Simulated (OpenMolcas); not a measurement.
**C9H18 (cyclohexane, 1,3,5-trimethyl-, (1α,3α,5β)-) at RI-MP2/ANO-XS-VDZP (DKH2, RICD fitting)**

What is the energy change on altering one bond length of C9H18 (cyclohexane, 1,3,5-trimethyl-, (1α,3α,5β)-) at RI-MP2/ANO-XS-VDZP (DKH2, RICD fitting)? 

The results are computed with OpenMolcas 26.06.

## (1) The system as given

C9H18: 27 atoms, total charge 0, spin state singlet. SMILES: `C[C@H]1C[C@H](C)C[C@@H](C)C1`. Geometry: relaxed at GFN2-xTB. This is one conformer, not always the lowest.

Some bond lengths: C1–C2 1.527 Å, C2–C3 1.529 Å, C3–C4 1.532 Å, C4–C5 1.528 Å, C4–C6 1.532 Å, C6–C7 1.529 Å, C7–C8 1.527 Å, C2–C9 1.528 Å, C7–C9 1.528 Å, C1–H10 1.088 Å, C1–H11 1.088 Å, C1–H12 1.088 Å, C2–H13 1.095 Å, C3–H14 1.093 Å, C3–H15 1.092 Å, C4–H16 1.098 Å. Some angles: C1–C2–C3 110.5°, C1–C2–C9 110.8°, C3–C2–C9 109.6°, C2–C3–C4 112.9°, C3–C4–C5 112.2°, C3–C4–C6 110.0°, C5–C4–C6 112.1°, C4–C6–C7 112.9°, C6–C7–C8 110.5°, C6–C7–C9 109.7°.

## (2) The energy at RI-MP2/ANO-XS-VDZP (DKH2, RICD fitting)

Contents of geom.xyz:

```xyz
27

C      2.547560     0.977590     0.835140
C      1.232180     0.240500     0.596310
C      0.065120     1.018280     1.205430
C     -1.290010     0.346670     0.961520
C     -1.461630    -0.923540     1.793000
C     -1.482810     0.086150    -0.535730
C     -0.325860    -0.697780    -1.156180
C     -0.554240    -0.891480    -2.653450
C      0.989080     0.036730    -0.898750
H      2.521800     1.962020     0.371670
H      2.727780     1.105830     1.900250
H      3.380820     0.421740     0.410470
H      1.298330    -0.740530     1.077730
H      0.046270     2.016740     0.760570
H      0.224270     1.138600     2.279530
H     -2.071450     1.048140     1.280890
H     -0.720140    -1.673980     1.536070
H     -2.448790    -1.350200     1.627440
H     -1.362040    -0.695740     2.852200
H     -1.564520     1.046830    -1.051080
H     -2.419190    -0.454040    -0.693870
H     -0.272370    -1.686280    -0.688770
H     -0.606740     0.071300    -3.158100
H     -1.486150    -1.423140    -2.833090
H      0.258500    -1.464740    -3.094040
H      1.817610    -0.527660    -1.333250
H      0.956630     1.012000    -1.391910
```

Contents of job.inp:

```
&GATEWAY
 COORD=geom.xyz
 BASIS=ANO-XS-VDZP
 GROUP=NoSym
 RICD

&SEWARD
 RELATIVISTIC=R02E00

&SCF
 PRORBITALS=0

&MBPT2
 FROZEN=9
```

Started as:

```
$ export MOLCAS_MEM=1860
$ pymolcas job.inp > job.log
```

Output:

```text
--- Start Module: gateway ---
[...]
--- Stop Module: gateway /rc=_RC_ALL_IS_WELL_ ---
[...]
      Basis functions          216
[...]
--- Start Module: scf ---
[...]
       Convergence after  10 Iterations
[...]
::    Total SCF energy                               -351.4559365342
[...]
      Total spin, S                                     0.0000000000
[...]
      Total electronic charge=   72.000000
      Total            charge=   -0.000000
[...]
      Dipole Moment (debye):
      Origin of the operator (angstrom)=   -0.0245    0.0168    0.0128
                   X= -5.9830E-02               Y= -6.6913E-02               Z=  8.9517E-02           Total=  1.2677E-01
      Quadrupole Moment (debye*angstrom):
[...]
--- Stop Module: scf /rc=_RC_ALL_IS_WELL_ ---
[...]
--- Start Module: mbpt2 ---
[...]
WARNING!
Default frozen orbitals as non valence orbitals is overwritten by user input.
Default values:   9
[...]
       Reference weight ( Cref**2 )         =        0.69679
::    Total MBPT2 energy                             -352.7465575619
[...]
--- Stop Module: mbpt2 /rc=_RC_ALL_IS_WELL_ ---
[...]
```

Wall time 41 s (1 thread of AMD EPYC 7R43 (Zen 3), shared host); peak memory 0.22 GiB.

## (3) The distorted shape at the same level

Contents of geom.xyz:

```xyz
27

C      2.542212     1.076423     0.788407
C      1.226832     0.339333     0.549577
C      0.059772     1.117113     1.158697
C     -1.295358     0.445503     0.914787
C     -1.466978    -0.824707     1.746267
C     -1.488158     0.184983    -0.582463
C     -0.331208    -0.598947    -1.202913
C     -0.559588    -0.792647    -2.700183
C      0.983732     0.135563    -0.945483
H      2.516452     2.060853     0.324937
H      2.722432     1.204663     1.853517
H      3.375472     0.520573     0.363737
H      1.292982    -0.641697     1.030997
H      0.040922     2.115573     0.713837
H      0.218922     1.237433     2.232797
H     -2.076798     1.146973     1.234157
H     -0.725488    -1.575147     1.489337
H     -2.454138    -1.251367     1.580707
H     -1.367388    -0.596907     2.805467
H     -1.569868     1.145663    -1.097813
H     -2.424538    -0.355207    -0.740603
H     -0.272370    -1.686280    -0.688770
H     -0.612088     0.170133    -3.204833
H     -1.491498    -1.324307    -2.879823
H      0.253152    -1.365907    -3.140773
H      1.812262    -0.428827    -1.379983
H      0.951282     1.110833    -1.438643
```

Contents of job.inp:

```
&GATEWAY
  Coord = geom.xyz
  Basis = ANO-XS-VDZP
  Group = NoSym
  RICD

&SEWARD
  Relativistic = R02E00

&SCF
  PrOrbitals = 0

&MBPT2
  Frozen = 9
```

Started as:

```
$ export MOLCAS_MEM=1860
$ pymolcas job.inp > job.log
```

Output:

```text
--- Start Module: gateway ---
[...]
--- Stop Module: gateway /rc=_RC_ALL_IS_WELL_ ---
[...]
      Basis functions          216
[...]
--- Start Module: scf ---
[...]
       Convergence after  10 Iterations
[...]
::    Total SCF energy                               -351.4490811471
[...]
      Total spin, S                                     0.0000000000
[...]
      Total electronic charge=   72.000000
      Total            charge=   -0.000000
[...]
      Dipole Moment (debye):
      Origin of the operator (angstrom)=   -0.0298    0.1149   -0.0335
                   X= -6.1321E-02               Y=  4.9060E-02               Z=  3.1198E-02           Total=  8.4501E-02
      Quadrupole Moment (debye*angstrom):
[...]
--- Stop Module: scf /rc=_RC_ALL_IS_WELL_ ---
[...]
--- Start Module: mbpt2 ---
[...]
WARNING!
Default frozen orbitals as non valence orbitals is overwritten by user input.
Default values:   9
[...]
       Reference weight ( Cref**2 )         =        0.69582
::    Total MBPT2 energy                             -352.7410144418
[...]
--- Stop Module: mbpt2 /rc=_RC_ALL_IS_WELL_ ---
[...]
```

Run time: 39 s. Hardware: 1 thread of AMD EPYC 7R43 (Zen 3), shared host; peak memory 0.22 GiB.

## (4) Outcome

At RI-MP2/ANO-XS-VDZP (DKH2, RICD fitting), 9 core orbitals frozen:

| quantity | value |
| --- | --- |
| first shape: total energy | -352.74656 Eh |
| first shape: dipole moment (mean-field density) | 0.13 D |
| first shape: HOMO energy (Hartree–Fock orbitals) | -11.19 eV |
| first shape: LUMO energy (Hartree–Fock orbitals) | 5.51 eV |
| first shape: HOMO–LUMO gap (Hartree–Fock orbitals) | 16.70 eV |
| first shape: correlation energy (9 core orbitals frozen) | -1290.6 mEh |
| distorted shape: total energy | -352.74101 Eh |
| distorted shape: dipole moment (mean-field density) | 0.08 D |
| distorted shape: HOMO energy (Hartree–Fock orbitals) | -11.20 eV |
| distorted shape: LUMO energy (Hartree–Fock orbitals) | 5.50 eV |
| distorted shape: HOMO–LUMO gap (Hartree–Fock orbitals) | 16.71 eV |
| distorted shape: correlation energy (9 core orbitals frozen) | -1291.9 mEh |
| energy change with the C7–H22 bond stretched from 1.095 to 1.204 Å | 0.151 eV |

What this shows: With the C7–H22 bond stretched from 1.095 to 1.204 Å the energy rises by 0.15 eV (14.6 kJ/mol). The first shape isn't relaxed at this level, so the change isn't measured from a minimum. Mulliken charges (first shape) of the mean-field density run from -0.45 on C5 to +0.16 on H19.
